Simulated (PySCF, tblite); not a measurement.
# C4H6OSeSi: geometry, infrared bands and NMR shifts

What infrared bands and NMR shifts should C4H6OSeSi (`[SeH][SiH2]c1ccoc1`) show?

The runs use tblite 0.8.0 and PySCF 2.14.0, with density-fitted response routines of our own; the level of theory stands in each step. All values are computed, except where a source is named. Atoms count from 0, in the outputs and in this text.

## Step 1: The starting structure

13 atoms, charge 0, multiplicity 1; geometry from: force field or distance geometry start.

Bonds of the start (Å): Se0–Si1 2.29, Si1–C2 1.83, C2–C3 1.41, C3–C4 1.40, C4–O5 1.30, O5–C6 1.31, C6–C2 1.38, Se0–H7 1.54, Si1–H8 1.47, Si1–H9 1.50, C3–H10 1.06, C4–H11 1.09, C6–H12 1.08.

## Step 2: Optimising the geometry with GFN2-xTB

Job settings and geometry (Å):

```
{"job": {"kind": "relax", "xc": "GFN2-xTB", "basis": "xTB"}, "charge": 0, "multiplicity": 1}
Se     3.041600     0.811700     0.149200
Si     1.541200    -0.903300    -0.084700
C     -0.181400    -0.312000     0.126600
C     -0.857900     0.444800    -0.853900
C     -2.110000     0.659700    -0.273900
O     -2.171100     0.098800     0.901500
C     -1.044200    -0.492200     1.193300
H      2.426000     2.170000    -0.244200
H      1.791800    -1.466800    -1.414400
H      1.747000    -1.955900     0.969300
H     -0.491300     0.758000    -1.800600
H     -2.884700     1.220400    -0.790500
H     -0.811400    -1.032700     2.104700
```

On the command line:

```sh
OMP_NUM_THREADS=1 python probes_run.py task.json out
```

This one command runs all jobs of the session in turn.

Standard output:

```text
step      E/eV     max force
  0    -560.01179    3.176
  1    -560.21941    1.235
  2    -560.27423    0.832
  3    -560.33053    0.557
  4    -560.35664    0.688
  5    -560.40083    0.788
  6    -560.43672    0.647
  7    -560.45490    0.398
  8    -560.46652    0.296
  9    -560.47542    0.332
 10    -560.48220    0.266
 11    -560.48849    0.256
 12    -560.49304    0.211
 13    -560.49645    0.160
 14    -560.49888    0.128
 15    -560.50003    0.094
 16    -560.50059    0.065
 17    -560.50101    0.075
 18    -560.50144    0.068
 19    -560.50179    0.052
 20    -560.50205    0.048
 21    -560.50231    0.054
 22    -560.50264    0.058
 23    -560.50303    0.058
 24    -560.50331    0.038
 25    -560.50346    0.034
 26    -560.50358    0.031
 27    -560.50373    0.039
 28    -560.50395    0.051
 29    -560.50416    0.040
 30    -560.50427    0.021
 31    -560.50431    0.018
 32    -560.50435    0.018
 33    -560.50442    0.030
 34    -560.50452    0.038
 35    -560.50464    0.033
 36    -560.50476    0.030
 37    -560.50484    0.022
 38    -560.50490    0.020
 39    -560.50494    0.023
 40    -560.50499    0.021
 41    -560.50504    0.019
 42    -560.50512    0.022
 43    -560.50519    0.020
 44    -560.50524    0.019
 45    -560.50527    0.018
 46    -560.50529    0.015
 47    -560.50532    0.015
 48    -560.50535    0.013
 49    -560.50538    0.013
 50    -560.50540    0.014
 51    -560.50542    0.012
 52    -560.50543    0.008
```

Step by step: (not every step is listed)

| step | energy from step 0 (eV) | largest force (eV/Å) |
| --- | --- | --- |
| 0 | 0.0000 | 3.1759 |
| 1 | -0.2076 | 1.2354 |
| 2 | -0.2624 | 0.8319 |
| 3 | -0.3187 | 0.5567 |
| 4 | -0.3448 | 0.6884 |
| 5 | -0.3890 | 0.7880 |
| 6 | -0.4249 | 0.6474 |
| 7 | -0.4431 | 0.3982 |
| 8 | -0.4547 | 0.2962 |
| 11 | -0.4767 | 0.2565 |
| 14 | -0.4871 | 0.1283 |
| 17 | -0.4892 | 0.0755 |
| 20 | -0.4903 | 0.0480 |
| 23 | -0.4912 | 0.0581 |
| 26 | -0.4918 | 0.0307 |
| 29 | -0.4924 | 0.0400 |
| 32 | -0.4926 | 0.0185 |
| 35 | -0.4928 | 0.0334 |
| 38 | -0.4931 | 0.0199 |
| 41 | -0.4932 | 0.0188 |
| 44 | -0.4934 | 0.0190 |
| 47 | -0.4935 | 0.0150 |
| 48 | -0.4936 | 0.0131 |
| 49 | -0.4936 | 0.0127 |
| 50 | -0.4936 | 0.0136 |
| 51 | -0.4936 | 0.0122 |
| 52 | -0.4936 | 0.0081 |

Distances of close pairs at the start and the end, largest changes first:

```csv
bond,before (Å),after (Å),change (Å)
Se0–H7,1.542,1.434,-0.108
Si1–H9,1.504,1.458,-0.046
C4–O5,1.304,1.344,+0.041
C3–C4,1.397,1.357,-0.039
Si1–C2,1.833,1.867,+0.033
O5–C6,1.306,1.338,+0.033
C2–C6,1.384,1.366,-0.018
C4–H11,1.087,1.072,-0.015
```

The final coordinates are the input of the step that follows.

## Step 3: Infrared spectrum with GFN2-xTB

Job settings and geometry (Å):

```
{"job": {"kind": "ir", "xc": "GFN2-xTB", "basis": "xTB"}, "charge": 0, "multiplicity": 1}
Se     3.061680     0.823019     0.269337
Si     1.607869    -0.926087    -0.070447
C     -0.143207    -0.298060     0.084441
C     -0.875391     0.473821    -0.864516
C     -2.095527     0.700379    -0.315383
O     -2.178826     0.131023     0.899702
C     -1.003217    -0.464587     1.132771
H      2.213260     1.835089    -0.289302
H      1.844903    -1.446303    -1.416850
H      1.931795    -1.886326     0.977404
H     -0.526634     0.805013    -1.821194
H     -2.957292     1.229780    -0.670769
H     -0.883800    -0.976276     2.067077
```

Standard output:

```text
mode    cm-1     km/mol
  1     -11.1      1.12
  2      56.0      2.46
  3      76.9     16.79
  4     185.9      0.43
  5     212.6      2.87
  6     350.5     47.92
  7     455.2     61.96
  8     471.1     36.23
  9     547.0     21.33
 10     588.0     47.58
 11     601.1      1.65
 12     613.5     16.67
 13     700.0    480.39
 14     747.2    232.02
 15     769.1      1.44
 16     783.6     11.38
 17     837.1      2.28
 18     855.5     11.33
 19     941.2      7.26
 20    1043.0     61.51
 21    1072.8     12.45
 22    1156.5      0.79
 23    1198.7      9.22
 24    1222.5     30.50
 25    1343.5      5.02
 26    1467.7    136.27
 27    1554.2     31.66
 28    2094.4    349.57
 29    2260.2    239.39
 30    2305.6    246.95
 31    3167.5      5.57
 32    3170.6      4.91
 33    3184.9     13.48
```

Which atoms move in the most intense modes:

```csv
cm⁻¹,km/mol,atoms
455,62.0,"H9 33 %, H8 30 %, Si1 21 %"
700,480.4,"H9 38 %, H8 37 %, H7 11 %"
747,232.0,"H9 48 %, H8 47 %"
1043,61.5,"H10 36 %, H12 25 %, C4 16 %, O5 13 %"
1468,136.3,"C4 33 %, C2 21 %, C6 19 %, C3 17 %"
2094,349.6,H7 99 %
2260,239.4,H8 97 %
2306,246.9,H9 97 %
```

## Step 4: Shielding tensors: PBE0/pcSseg-1

The job, as its differences from that of step 3:

```diff
@@ -1,2 +1,2 @@
-{"job": {"kind": "ir", "xc": "GFN2-xTB", "basis": "xTB"}, "charge": 0, "multiplicity": 1}
+{"job": {"kind": "nmr", "xc": "PBE0", "basis": "pcSseg-1"}, "charge": 0, "multiplicity": 1}
 Se     3.061680     0.823019     0.269337
```

With the program's defaults for keys left out, this is: GIAO PBE0/pcSseg-1 NMR shielding, non-relativistic, gas phase.

Standard output:

```text
coarse grid: 54480 points
cycle   1  E = -2921.2902920442  dE =  1.865e-01  |g| = 7.717e-01  |ddm| = 3.588e+00
cycle   2  E = -2921.2816867589  dE =  8.605e-03  |g| = 6.125e-01  |ddm| = 8.075e-01
cycle   3  E = -2921.3360465817  dE = -5.436e-02  |g| = 2.007e-01  |ddm| = 4.869e-01
cycle   4  E = -2921.3434963190  dE = -7.450e-03  |g| = 3.566e-02  |ddm| = 1.317e-01
cycle   5  E = -2921.3436943059  dE = -1.980e-04  |g| = 8.507e-03  |ddm| = 3.224e-02
cycle   6  E = -2921.3437109994  dE = -1.669e-05  |g| = 2.148e-03  |ddm| = 8.965e-03
cycle   7  E = -2921.3437117633  dE = -7.639e-07  |g| = 1.105e-03  |ddm| = 2.577e-03
final grid: 113272 points
cycle   8  E = -2921.3437551798  dE =  6.939e-07  |g| = 2.046e-03  |ddm| = 3.198e-03
cycle   9  E = -2921.3437524025  dE =  2.777e-06  |g| = 3.970e-03  |ddm| = 5.031e-03
cycle  10  E = -2921.3437562069  dE = -3.804e-06  |g| = 2.398e-04  |ddm| = 3.290e-03
cycle  11  E = -2921.3437562191  dE = -1.222e-08  |g| = 2.619e-05  |ddm| = 1.798e-04
cycle  12  E = -2921.3437562193  dE = -1.824e-10  |g| = 5.223e-06  |ddm| = 3.362e-05
converged SCF energy = -2921.3437562193

GIAO shielding tensors (ppm)
atom      isotropic    diamagn.    paramagn.     s11        s22        s33       span
  0 Se    2202.700    3001.093    -798.394   1919.672   2162.428   2525.999    606.327
  1 Si     393.620     879.384    -485.763    369.913    397.568    413.379     43.466
  2 C       67.028     258.766    -191.739    -14.020     43.108    171.996    186.016
  3 C       66.382     252.788    -186.406    -25.210     66.341    158.015    183.226
  4 C       38.010     254.694    -216.684    -42.394     48.430    107.996    150.390
  5 O       20.952     397.603    -376.650   -131.442    -58.021    252.319    383.761
  6 C       33.582     254.103    -220.521    -48.110     45.932    102.923    151.033
  7 H       31.740      31.610       0.131     20.928     27.773     46.520     25.591
  8 H       26.017      28.150      -2.133     21.891     24.221     31.940     10.050
  9 H       26.422      28.197      -1.776     22.711     24.330     32.224      9.514
 10 H       24.968      32.500      -7.533     22.484     24.455     27.965      5.480
 11 H       24.055      30.158      -6.103     21.098     24.869     26.197      5.098
 12 H       24.052      31.518      -7.466     20.540     24.295     27.321      6.781
```

Wall time 60 s (1 thread of Arm Neoverse N1, shared host); peak memory 0.75 GiB.

Shifts follow as δ = σ(reference) − σ, with reference shieldings (ppm) from runs at the same level and on the same kind of geometry: 1H TMS 31.72, 13C TMS 186.9, 29Si TMS 349.2, 17O H2O 336.1, 77Se Me2Se 1758. The references are single molecules in the gas phase, so shifts against H2O, NH3, PH3, H3PO4 or CFCl3 are not on the usual liquid scales and can be off by tens of ppm. Atoms listed in one row are averaged.

```
 atoms                                         environment  σ (ppm)  δ (ppm)
    C6                 aromatic CH next to the ring oxygen     33.6    153.3
    C4                 aromatic CH next to the ring oxygen     38.0    148.9
    C3                                         aromatic CH     66.4    120.5
    C2                         substituted aromatic carbon     67.0    119.9
   H12  hydrogen on an aromatic CH next to the ring oxygen    24.05     7.66
   H11  hydrogen on an aromatic CH next to the ring oxygen    24.05     7.66
   H10                          hydrogen on an aromatic CH    24.97     6.75
H8, H9               hydrogen on a silicon bonded to C, Se    26.22     5.50
    H7                 hydrogen on a selenium bonded to Si    31.74    -0.02
   Se0                            selenium bonded to Si, H     2203     -444
   Si1                        silicon bonded to C, Se, 2 H    393.6    -44.5
    O5                                aromatic ring oxygen     21.0    315.1
```

The run also stored atomic charges by several schemes (e):

| atoms | Mulliken | IAO | Hirshfeld | ESP fit |
| --- | --- | --- | --- | --- |
| Se0 | -0.43 | -0.25 | -0.12 | -0.30 |
| Si1 | 0.74 | 0.65 | 0.30 | 0.27 |
| C2 | -0.44 | -0.35 | -0.14 | -0.24 |
| C3 | -0.17 | -0.22 | -0.09 | -0.15 |
| C4 | 0.18 | 0.00 | 0.01 | -0.07 |
| O5 | -0.35 | -0.22 | -0.06 | -0.13 |
| C6 | 0.20 | 0.03 | 0.02 | 0.02 |

Mayer bond orders: Se0–Si1 0.96, Si1–C2 0.89, C2–C3 1.24, C3–C4 1.61, C4–O5 1.08, O5–C6 1.10, C6–C2 1.59.

Ring of atoms C2, C3, C4, O5, C6: NICS(0) -11.9, NICS(1) -10.7, NICS(1)zz -27.5 ppm (means of both faces).

Orbitals, density, ELF and potential are computed afterwards from the orbital file.

Frontier orbitals at PBE0/pcSseg-1, with the share of their density that lies nearest to each atom:

```csv
orbital,energy (eV),lies on
HOMO,-6.76,Se0 68 %; H7 9 %
LUMO,-0.34,C6 25 %; C2 14 %; O5 12 %
```

ELF in a plane through or near 5 of the atoms.

Values, 10 rows by 14 columns:
```
0.00 0.00 0.00 0.00 0.00 0.00 0.00 0.00 0.00 0.00 0.00 0.00 0.00 0.00
0.00 0.00 0.00 0.00 0.00 0.00 0.00 0.00 0.00 0.00 0.00 0.00 0.00 0.00
0.00 0.00 0.00 0.66 0.98 0.62 0.00 0.55 0.64 0.02 0.00 0.00 0.00 0.00
0.00 0.00 0.04 0.98 1.00 0.96 0.03 0.43 0.69 0.24 0.52 0.09 0.00 0.00
0.00 0.00 0.01 0.25 0.38 0.17 0.85 0.69 0.53 0.73 0.65 0.09 0.00 0.00
0.00 0.04 0.29 0.50 0.58 0.08 0.85 0.69 0.51 0.24 0.71 0.72 0.06 0.00
0.00 0.13 0.73 0.74 0.46 0.13 0.03 0.59 0.39 0.51 0.98 1.00 0.35 0.00
0.00 0.00 0.35 0.50 0.23 0.03 0.01 0.89 0.79 0.02 0.06 0.19 0.00 0.00
0.00 0.00 0.00 0.00 0.00 0.00 0.00 0.01 0.02 0.00 0.00 0.00 0.00 0.00
0.00 0.00 0.00 0.00 0.00 0.00 0.00 0.00 0.00 0.00 0.00 0.00 0.00 0.00
```
The map spans 11.5 Å across and 9.7 Å up, centred on the molecule. Atoms in the plane (x, y in Å): C2 (0.1, 0.3), C3 (0.9, -0.8), C4 (2.2, -0.4), H9 (-2.3, 1.7), H11 (3.1, -0.9).

On the surface of density 0.002 e/bohr³ the electrostatic potential runs from -0.92 V near Se0 to 1.27 V near H11.

## Step 5: Results

| quantity | value |
| --- | --- |
| strongest single infrared mode (GFN2-xTB) | 700 cm⁻¹, 480 km/mol |
| zero-point energy (GFN2-xTB) | 51.5 kcal/mol |
| 13C shifts against TMS (PBE0/pcSseg-1) | 153.3, 148.9, 120.5, 119.9 ppm |
| 1H shifts against TMS (PBE0/pcSseg-1, means over atoms taken as alike) | 7.66, 7.66, 6.75, 5.50, -0.02 ppm |
| 77Se shifts against Me2Se (PBE0/pcSseg-1) | -444 ppm |
| 29Si shifts against TMS (PBE0/pcSseg-1) | -44.5 ppm |
| 17O shifts against H2O (PBE0/pcSseg-1) | 315.1 ppm |
| surface potential, least and greatest | -0.92 V and 1.27 V |

**Reading.** The optimisation took 52 steps and gained 0.494 eV; among the close pairs (by a distance rule), Se0–H7 changed most, from 1.542 to 1.434 Å. The lowest mode is slightly imaginary (11i cm⁻¹), a soft motion within the noise of the Hessian, so the minimum is not strictly shown. The strongest single mode, at 700 cm⁻¹, moves mainly H9 and H8. GFN2-xTB is a fitted tight-binding method: band positions and strengths are rough. Its intensities can rank the bands wrongly. At PBE0/pcSseg-1: Shielding is most anisotropic at Se0 (span 606 ppm, paramagnetic term -798 ppm). NICS(1)zz of -27 ppm above the planar ring from C2 marks a diatropic (aromatic) ring current. By nearest atom (PBE0/pcSseg-1), the HOMO sits on Se0 68 %; H7 9 % and the LUMO on C6 25 %; C2 14 %. Spin-orbit coupling is left out, which matters for shieldings and couplings at and beside the heavy atoms.
